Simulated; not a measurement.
# BiRu2: a trial structure relaxed, part 2 of 3

Aim: relax BiRu2 from this start, AlB2 type (P6/mmm, No. 191), and see where it ends.

DFT PBE, scalar-relativistic, plane waves, PAW. Earlier steps stand in the parts before.

### Step 4. Rough relaxation on the coarse mesh (candidate A)

Contents of input.yaml:

```yaml
crystal:
  lattice:
    - [4.3984573221, 0.0, 0.0]
    - [-2.199228661, 3.8091757784, 0.0]
    - [0.0, 0.0, 3.2733139571]
  atoms:
    - { symbol: Bi, position: [0.0, 0.0, 0.0] }
    - { symbol: Ru, position: [0.3333333333, 0.6666666667, 0.5] }
    - { symbol: Ru, position: [0.6666666667, 0.3333333333, 0.5] }
basis:
  ecutwfc: 420
kpoints:
  mp_grid: { grid: [6, 6, 6] }
hamiltonian:
  xc: pbe
scf:
  occupations: { method: gaussian, width: 0.1 }
  lower_state_search: "off"
output:
  forces: true
  stress: true
  eigenvalues: true
relax:
  adjacent_minimum: "off"
  f_tol: 0.04
  max_steps: 70
  cell: { stress_tol: 0.4 }
```

Launch:

```sh
$ dft run input.yaml --threads 1 --pin off --max-ram 2560MiB --backend cpu --events-out ev --progress --plain --runs-dir out
```

Log:

```text
Warning: RAYON_NUM_THREADS=1 ignored (pool sized by the plan → 1); use --threads N
Engine: dft, x86_64-unknown-linux-gnu
Pseudopotentials: kind: paw
Pseudopotential: Bi, paw, valence charge 15, recommended cutoff 420 eV (normal), Bi.paw
Pseudopotential: Ru, paw, valence charge 16, recommended cutoff 420 eV (normal), Ru.paw
Functional definition: PBE
  parameter kappa = 0.804
  parameter beta = 0.06672455060314922
  exchange = pbe_x(kappa = kappa, mu = beta*pi^2/3)
  correlation = pbe_c(beta = beta)
Crystal: 3 atoms, lattice volume = 54.843 Å³
Basis set: ecut = 420 eV, 1073 PW (Γ), exchange–correlation on 60×60×48 points (8 copies of the dense FFT grid, shifted against one another)
Bands: 29, of which v1, the nominal top of the filled ones, is band 24 counted from 1 (23 counted from 0)
Symmetry: 24 space group operations
Space group: P6/mmm (ITA 191), of the structure as read, at distance tolerance 3.8e-5 Å
k-points: 28 of 216
Non-local potential: Bi, projectors of the file, l = 0: 2, l = 1: 2, l = 2: 2, l = 3: 2
Non-local potential: Ru, projectors of the file, l = 0: 3, l = 1: 2, l = 2: 2, l = 3: 1
PAW form: soft (Blöchl's): semilocal exchange-correlation on the pseudo side does not see the compensation charge
PAW one-centre angular grid: Bi, 590 points (default); XC on 64 Gauss nodes
PAW one-centre angular grid: Ru, 590 points (default); XC on 64 Gauss nodes
Initial density: superposition of atomic densities (neutral atoms: chi_scale 0, normalization atom), corrected by the library's trained network
Initial wavefunctions: pseudopotential atomic-orbital guess
Functional: x = pbe(κ = 0.804, μ = 0.2195149727645171), c = pbe(β = 0.06672455060314922)
SCF iter   1: F=—  HF=-24151.757637 eV  |F-HF|=—  |Δ(HF+E_count)|=         —  Δρ=1.14e-2  dr2=4.72e-2  ethr=1.77e-3  ⟨swp⟩=4.9  Hψ=2832  notcnv=0
preconditioner: auto → Kerker (q_TF=auto, 2.659 Å⁻¹)  [metal: Δε(μ)=0.023 eV  Ē_g=12.558 eV  σ=0.100 eV  W_gap=0.13  n_scr=20 (ndim 8)  ℏωp=27.9 eV  f_vac=0.000  D(μ)=5.28/eV (n_scr^D=58)]
SCF iter   2: F=—  HF=-24151.751026 eV  |F-HF|=—  |Δ(HF+E_count)|=   6.61e-3  Δρ=5.07e-3  dr2=1.13e-2  ethr=1.00e-4  ⟨swp⟩=1.1  Hψ=1039  notcnv=0
SCF iter   3: F=—  HF=-24151.749137 eV  |F-HF|=—  |Δ(HF+E_count)|=   1.89e-3  Δρ=9.86e-4  dr2=3.75e-4  ethr=2.40e-5  ⟨swp⟩=2.4  Hψ=1215  notcnv=0
SCF iter   4: F=—  HF=-24151.749140 eV  |F-HF|=—  |Δ(HF+E_count)|=   3.63e-6  Δρ=2.07e-4  dr2=2.88e-5  ethr=7.98e-7  ⟨swp⟩=2.5  Hψ=1357  notcnv=0
SCF iter   5: F=—  HF=-24151.749160 eV  |F-HF|=—  |Δ(HF+E_count)|=   1.94e-5  Δρ=5.09e-5  dr2=2.04e-6  ethr=6.13e-8  ⟨swp⟩=2.2  Hψ=1163  notcnv=0
SCF iter   6: F=—  HF=-24151.749160 eV  |F-HF|=—  |Δ(HF+E_count)|=   2.95e-7  Δρ=1.92e-5  dr2=1.35e-7  ethr=4.34e-9  ⟨swp⟩=2.1  Hψ=1132  notcnv=0
SCF iter   7: F=-24151.749160 eV  HF=-24151.749160 eV  |F-HF|=8.00e-10  |Δ(HF+E_count)|=   1.70e-9  Δρ=3.04e-6  dr2=5.50e-9  ethr=2.13e-10  ⟨swp⟩=6.5  Hψ=3144  notcnv=0
SCF 1 converged in 7 iterations: F = -24151.749160 eV  dr2 = 5.50e-9
relax step   1: F+E_penalty+E_count = -24151.74915953 eV  Δ(F+E_penalty+E_count) = +0.000e0 eV  max|allowed force component| = 5.397e-18 eV/Å  Δτ_max = 0.0000 Å  P = +1.512 GPa  Ω = 54.843 Å³  (7 SCF iters, dr2 threshold 1.00e-7 eV, accepted)
Crystal: 3 atoms, lattice volume = 56.603 Å³
Basis set: ecut = 420 eV, 1121 PW (Γ), exchange–correlation on 60×60×48 points (8 copies of the dense FFT grid, shifted against one another)
Initial density: handed on by an earlier stage of this run
Initial wavefunctions: those handed on with the density
iter 1 solved again at ethr=3.84e-6 eV; its pass at ethr=3.10e-3 eV (dr2=1.80e-3 eV) is discarded
SCF iter   1: F=—  HF=-24151.746552 eV  |F-HF|=—  |Δ(HF+E_count)|=         —  Δρ=2.46e-3  dr2=1.79e-3  ethr=3.84e-6  ⟨swp⟩=2.0  Hψ=4468  notcnv=0
preconditioner: auto → Kerker (q_TF=auto, 2.645 Å⁻¹)  [metal: Δε(μ)=0.015 eV  Ē_g=12.352 eV  σ=0.100 eV  W_gap=0.08  n_scr=20 (ndim 8)  ℏωp=27.5 eV  f_vac=0.000  D(μ)=6.16/eV (n_scr^D=82)]
SCF iter   2: F=—  HF=-24151.746308 eV  |F-HF|=—  |Δ(HF+E_count)|=   2.44e-4  Δρ=1.35e-3  dr2=5.79e-4  ethr=3.81e-6  ⟨swp⟩=1.0  Hψ=812  notcnv=0
SCF iter   3: F=—  HF=-24151.746207 eV  |F-HF|=—  |Δ(HF+E_count)|=   1.01e-4  Δρ=1.93e-4  dr2=3.34e-5  ethr=1.23e-6  ⟨swp⟩=2.2  Hψ=1097  notcnv=0
SCF iter   4: F=—  HF=-24151.746221 eV  |F-HF|=—  |Δ(HF+E_count)|=   1.30e-5  Δρ=5.81e-5  dr2=2.56e-6  ethr=7.10e-8  ⟨swp⟩=2.0  Hψ=1043  notcnv=0
iter 5 did not close the SCF: its close was put off for the readings that it lacked (scf_convergence_deferred on its scf_iter line)
SCF iter   5: F=-24151.746220 eV  HF=-24151.746220 eV  |F-HF|=1.81e-8  |Δ(HF+E_count)|=   4.14e-7  Δρ=1.20e-5  dr2=7.66e-8  ethr=5.45e-9  ⟨swp⟩=2.0  Hψ=1082  notcnv=0
SCF iter   6: F=-24151.746220 eV  HF=-24151.746220 eV  |F-HF|=2.11e-9  |Δ(HF+E_count)|=   6.76e-9  Δρ=2.74e-6  dr2=5.19e-9  ethr=1.63e-10  ⟨swp⟩=2.5  Hψ=2778  notcnv=0
the search or the solves at the SCF's close seem to have found levels that the self-consistency loop had missed (the run counts 1). By its estimate they hold under 1e-12 electrons; where the run keeps them, the occupations were computed again with them
SCF 2 converged in 6 iterations: F = -24151.746220 eV  dr2 = 5.19e-9
relax step   2: F+E_penalty+E_count = -24151.74622012 eV  Δ(F+E_penalty+E_count) = +2.939e-3 eV  max|allowed force component| = 2.467e-17 eV/Å  Δτ_max = 0.0000 Å  P = -2.339 GPa  Ω = 56.603 Å³  energy of the carried Pulay correction = -6.020e-4 eV  (6 SCF iters, dr2 threshold 3.00e-7 eV, rejected (line search))
Crystal: 3 atoms, lattice volume = 55.566 Å³
iter 1 solved again at ethr=1.18e-6 eV; its pass at ethr=3.10e-3 eV (dr2=5.54e-4 eV) is discarded
SCF iter   1: F=—  HF=-24151.753309 eV  |F-HF|=—  |Δ(HF+E_count)|=         —  Δρ=1.22e-3  dr2=5.23e-4  ethr=1.18e-6  ⟨swp⟩=2.0  Hψ=4399  notcnv=0
preconditioner: auto → Kerker (q_TF=auto, 2.653 Å⁻¹)  [metal: Δε(μ)=0.007 eV  Ē_g=12.435 eV  σ=0.100 eV  W_gap=0.04  n_scr=20 (ndim 8)  ℏωp=27.7 eV  f_vac=0.000  D(μ)=5.89/eV (n_scr^D=82)]
SCF iter   2: F=—  HF=-24151.753238 eV  |F-HF|=—  |Δ(HF+E_count)|=   7.16e-5  Δρ=6.66e-4  dr2=1.50e-4  ethr=1.11e-6  ⟨swp⟩=1.1  Hψ=814  notcnv=0
SCF iter   3: F=—  HF=-24151.753210 eV  |F-HF|=—  |Δ(HF+E_count)|=   2.73e-5  Δρ=1.10e-4  dr2=9.94e-6  ethr=3.19e-7  ⟨swp⟩=2.0  Hψ=1049  notcnv=0
SCF iter   4: F=—  HF=-24151.753239 eV  |F-HF|=—  |Δ(HF+E_count)|=   2.90e-5  Δρ=3.36e-5  dr2=8.12e-7  ethr=2.12e-8  ⟨swp⟩=1.9  Hψ=1022  notcnv=0
SCF iter   5: F=—  HF=-24151.753227 eV  |F-HF|=—  |Δ(HF+E_count)|=   1.27e-5  Δρ=6.32e-6  dr2=2.15e-8  ethr=1.73e-9  ⟨swp⟩=2.1  Hψ=1271  notcnv=0
SCF iter   6: F=—  HF=-24151.753227 eV  |F-HF|=—  |Δ(HF+E_count)|=  6.66e-10  Δρ=1.74e-6  dr2=2.19e-9  ethr=4.09e-12  ⟨swp⟩=5.4  Hψ=3329  notcnv=0
SCF iter   7: F=-24151.753227 eV  HF=-24151.753227 eV  |F-HF|=1.82e-11  |Δ(HF+E_count)|=  2.80e-10  Δρ=3.32e-7  dr2=4.72e-11  ethr=4.09e-12  ⟨swp⟩=4.1  Hψ=2525  notcnv=0
SCF 3 converged in 7 iterations: F = -24151.753227 eV  dr2 = 4.72e-11
relax step   3: F+E_penalty+E_count = -24151.75322680 eV  Δ(F+E_penalty+E_count) = -4.067e-3 eV  max|allowed force component| = 2.544e-17 eV/Å  Δτ_max = 0.0000 Å  P = -0.050 GPa  Ω = 55.566 Å³  energy of the carried Pulay correction = -2.439e-4 eV  (7 SCF iters, accepted)
Initial wavefunctions: pseudopotential atomic-orbital guess (no wavefunctions were taken with the density)
iter 1 solved again at ethr=4.55e-8 eV; its pass at ethr=3.10e-3 eV (dr2=2.14e-5 eV) is discarded
SCF iter   1: F=—  HF=-24151.753457 eV  |F-HF|=—  |Δ(HF+E_count)|=         —  Δρ=1.01e-4  dr2=1.91e-7  ethr=4.55e-8  ⟨swp⟩=4.2  Hψ=5440  notcnv=0
preconditioner: auto → Kerker (q_TF=auto, 2.653 Å⁻¹)  [metal: Δε(μ)=0.005 eV  Ē_g=12.440 eV  σ=0.100 eV  W_gap=0.03  n_scr=20 (ndim 8)  ℏωp=27.7 eV  f_vac=0.000  D(μ)=5.91/eV (n_scr^D=82)]
SCF iter   2: F=—  HF=-24151.753484 eV  |F-HF|=—  |Δ(HF+E_count)|=   2.74e-5  Δρ=5.15e-5  dr2=4.82e-8  ethr=4.06e-10  ⟨swp⟩=2.2  Hψ=1175  notcnv=0
iter 3 did not close the SCF: its close was put off for the readings that it lacked (scf_convergence_deferred on its scf_iter line)
SCF iter   3: F=-24151.753489 eV  HF=-24151.753489 eV  |F-HF|=3.38e-9  |Δ(HF+E_count)|=   4.61e-6  Δρ=1.72e-6  dr2=1.62e-10  ethr=1.03e-10  ⟨swp⟩=2.2  Hψ=1424  notcnv=0
iter 4 did not close the SCF: its close was put off for the readings that it lacked (scf_convergence_deferred on its scf_iter line)
SCF iter   4: F=-24151.753489 eV  HF=-24151.753489 eV  |F-HF|=5.82e-11  |Δ(HF+E_count)|=   3.31e-9  Δρ=3.03e-7  dr2=1.76e-11  ethr=1.00e-12  ⟨swp⟩=1.3  Hψ=879  notcnv=0
iter 5 did not close the SCF: its close was put off for the readings that it lacked (scf_convergence_deferred on its scf_iter line)
SCF iter   5: F=-24151.753489 eV  HF=-24151.753489 eV  |F-HF|=7.28e-12  |Δ(HF+E_count)|=  7.64e-11  Δρ=4.26e-8  dr2=1.78e-12  ethr=1.00e-12  ⟨swp⟩=1.0  Hψ=812  notcnv=0
iter 6 did not close the SCF: its close was put off for the readings that it lacked (scf_convergence_deferred on its scf_iter line)
SCF iter   6: F=-24151.753489 eV  HF=-24151.753489 eV  |F-HF|=3.64e-12  |Δ(HF+E_count)|=    0.00e0  Δρ=1.12e-8  dr2=7.79e-14  ethr=1.00e-12  ⟨swp⟩=1.0  Hψ=812  notcnv=0
SCF iter   7: F=-24151.753489 eV  HF=-24151.753489 eV  |F-HF|=3.64e-12  |Δ(HF+E_count)|=  7.28e-12  Δρ=2.62e-9  dr2=5.44e-15  ethr=1.00e-12  ⟨swp⟩=1.8  Hψ=1776  notcnv=0
SCF 4 converged in 7 iterations: F = -24151.753489 eV  dr2 = 5.44e-15
relax step   4: F+E_penalty+E_count = -24151.75348905 eV  Δ(F+E_penalty+E_count) = -2.623e-4 eV  max|allowed force component| = 1.927e-17 eV/Å  Δτ_max = 0.0000 Å  P = -0.055 GPa  Ω = 55.566 Å³  stress off target by 1.93e-1 GPa  SCF on the basis re-selected at this cell (its energy is not comparable with the rows above)  (7 SCF iters)
basis re-selected at this cell: Δ(F+E_penalty+E_count) = -2.623e-4 eV, ΔP = -0.005 GPa vs the last step (what re-selecting the basis moved, of the pressure what is left beyond the Pulay correction that the steps carried, after the strain that the cell walked since its last selection, with what the two solves' SCF thresholds leave and, on support functions, any second-order correction that the steps lacked; it is no measure of the basis error at this ecutwfc). This SCF's stress stands 1.93e-1 GPa from its target on what of the cell is left free (relax.cell.stress_tol is 4.00e-1 GPa) and its largest allowed force component is 1.93e-17 eV/Å (relax.f_tol is 4.00e-2 eV/Å): within both
SCF converged after 7 iterations
Free energy (F): -24151.753489 eV
Harris-Foulkes:  -24151.753489 eV  (|F-HF|=3.64e-12)
Internal energy: -24151.723957 eV  (E = F + TS)
E sigma→0 (E₀):  -24151.738723 eV
Entropy (-TS):   -0.029532 eV (-9.844 meV/atom)
Fermi energy:    18.086771 eV
--- Per-component energies (eV) ---
  E_band       = -248.793655
  E_kinetic    = 1334.776046
  E_local      = -4300.302142  (includes V_loc(G=0)·N_el)
  E_nonlocal   = 1253.661446
  E_hartree    = 1409.419114
  E_xc         = -530.632156
  E_vxc        = -620.484974  (∫ρ·V_xc dr)
  E_paw        = -17588.821571  (= ΣΔE_a)
  E_vpaw       = -735.281497  (= ΣTr[D̂ρ^β])
  E_aug_tail   = -0.000762  (compensation charges beyond the density's cutoff)
  E_ewald      = -5729.823931
  E_smearing   = -0.029532  (= −TS)
  E_closure    = -0.000000  (closes the sum)
  Σ components = -24151.753489   (vs F -24151.753489, Δ=0.00e0)
--- Forces (eV/Å), atoms counted from 1 ---
  atom   1  Bi    -0.00000000    -0.00000000     0.00000000
  atom   2  Ru    -0.00000000    -0.00000000     0.00000000
  atom   3  Ru     0.00000000     0.00000000    -0.00000000
  max |Σ_I F_I| component: 4.63e-18 eV/Å
--- Stress (GPa, compression-positive) ---
       -0.178812      -0.000000      -0.000000
       -0.000000      -0.178812      -0.000000
       -0.000000      -0.000000       0.193065
  P = ⅓ Tr σ = -0.0549 GPa (-0.549 kbar)
--- Band table (eV; the first three rows and the last of 28) ---
  k-point 0: bands = ["-54.4216", "-54.2519", "-24.7466", "-24.7466", "-24.2824", "-24.1355", "-24.1355", "-24.1324", "-4.8492", "-4.6607", "-4.6607", "-4.6557", "-4.6557", "5.2622", "13.9489", "13.9489", "14.4880", "15.9588", "15.9588", "16.0921", "16.0921", "16.5932", "18.1056", "18.1056", "18.2529", "20.6374", "21.4888", "21.4888", "22.9707"]
  k-point 1: bands = ["-54.4207", "-54.2511", "-24.7448", "-24.7448", "-24.2993", "-24.1461", "-24.1346", "-24.1346", "-4.7837", "-4.6832", "-4.6832", "-4.6561", "-4.6561", "5.6443", "14.2123", "14.2123", "14.3043", "15.6284", "15.6284", "16.1408", "16.1408", "17.0818", "17.6188", "17.7108", "17.7108", "20.0737", "21.6843", "21.6843", "23.6576"]
  k-point 2: bands = ["-54.4189", "-54.2495", "-24.7413", "-24.7413", "-24.3329", "-24.1735", "-24.1326", "-24.1326", "-4.7278", "-4.7278", "-4.6570", "-4.6570", "-4.6520", "6.6991", "12.6503", "14.9161", "14.9161", "15.1187", "15.1187", "16.1800", "16.1800", "16.8455", "16.8455", "17.5250", "18.2903", "20.3357", "21.9784", "21.9784", "25.1784"]
  k-point 27: bands = ["-54.3339", "-54.3339", "-24.8163", "-24.4377", "-24.4377", "-24.2683", "-24.2683", "-24.0504", "-4.7513", "-4.7513", "-4.6408", "-4.6408", "-4.5779", "7.7118", "12.1486", "13.7782", "13.7782", "15.1746", "15.1746", "16.1787", "16.3097", "18.0127", "18.0127", "18.1756", "19.8025", "19.8403", "19.8403", "20.3089", "20.3089"]
--- Relaxed structure (3 steps of the walk, 2 accepted, 1 SCFs on fresh bases) ---
  F+E_penalty+E_count = -24151.75348905 eV   max|allowed force component| = 1.927e-17 eV/Å   (the final SCF, on the basis selected at the relaxed cell)
  cell:  # Å, volume = 55.5663 Å³
    - [4.402325320583314, -2.889300068300157e-11, 0.0]
    - [-2.201162660266635, 3.812525563363069, 0.0]
    - [0.0, 0.0, 3.3106733039133767]
  atoms:
    - { symbol: Bi, position: [-2.8777761286048046e-36, -2.1066783389651157e-36, 0.0] }
    - { symbol: Ru, position: [0.33333333333333337, 0.6666666666666667, 0.5000000000000001] }
    - { symbol: Ru, position: [0.6666666666666667, 0.3333333333333334, 0.5000000000000001] }
```

Wall time 8.3 s (1 thread of Intel Xeon 6975P-C (Granite Rapids), shared host); peak memory 0.38 GiB.

Step by step:

| step | energy from step 1 (eV/cell) | largest force component (eV/Å) | pressure (GPa) | volume (Å³) |
| --- | --- | --- | --- | --- |
| 1 | 0.0000 | 0.0000 | 1.51 | 54.84 |
| 2 | 0.0029 | 0.0000 | -2.34 | 56.60 |
| 3 | -0.0041 | 0.0000 | -0.05 | 55.57 |
| 4 | -0.0043 | 0.0000 | -0.05 | 55.57 |

Step 1 is the start. Step 4 repeats the geometry before it on a plane-wave basis chosen anew for that cell, so its energy need not be comparable with the rows above. Step 2 was tried and not accepted.

|  | before | after | change |
| --- | --- | --- | --- |
| a (Å) | 4.398 | 4.402 | +0.1 % |
| b (Å) | 4.398 | 4.402 | +0.1 % |
| c (Å) | 3.273 | 3.311 | +1.1 % |
| volume (Å³/atom) | 18.28 | 18.52 | +1.3 % |
| shortest distance (Å) | 2.539 | 2.542 | +0.1 % |
| space group (0.01 Å) | P6/mmm | P6/mmm | same |

The run keeps the 24 symmetry operations of the start, so it could not have lowered the symmetry.

(Part 2 of 3 ends here.)
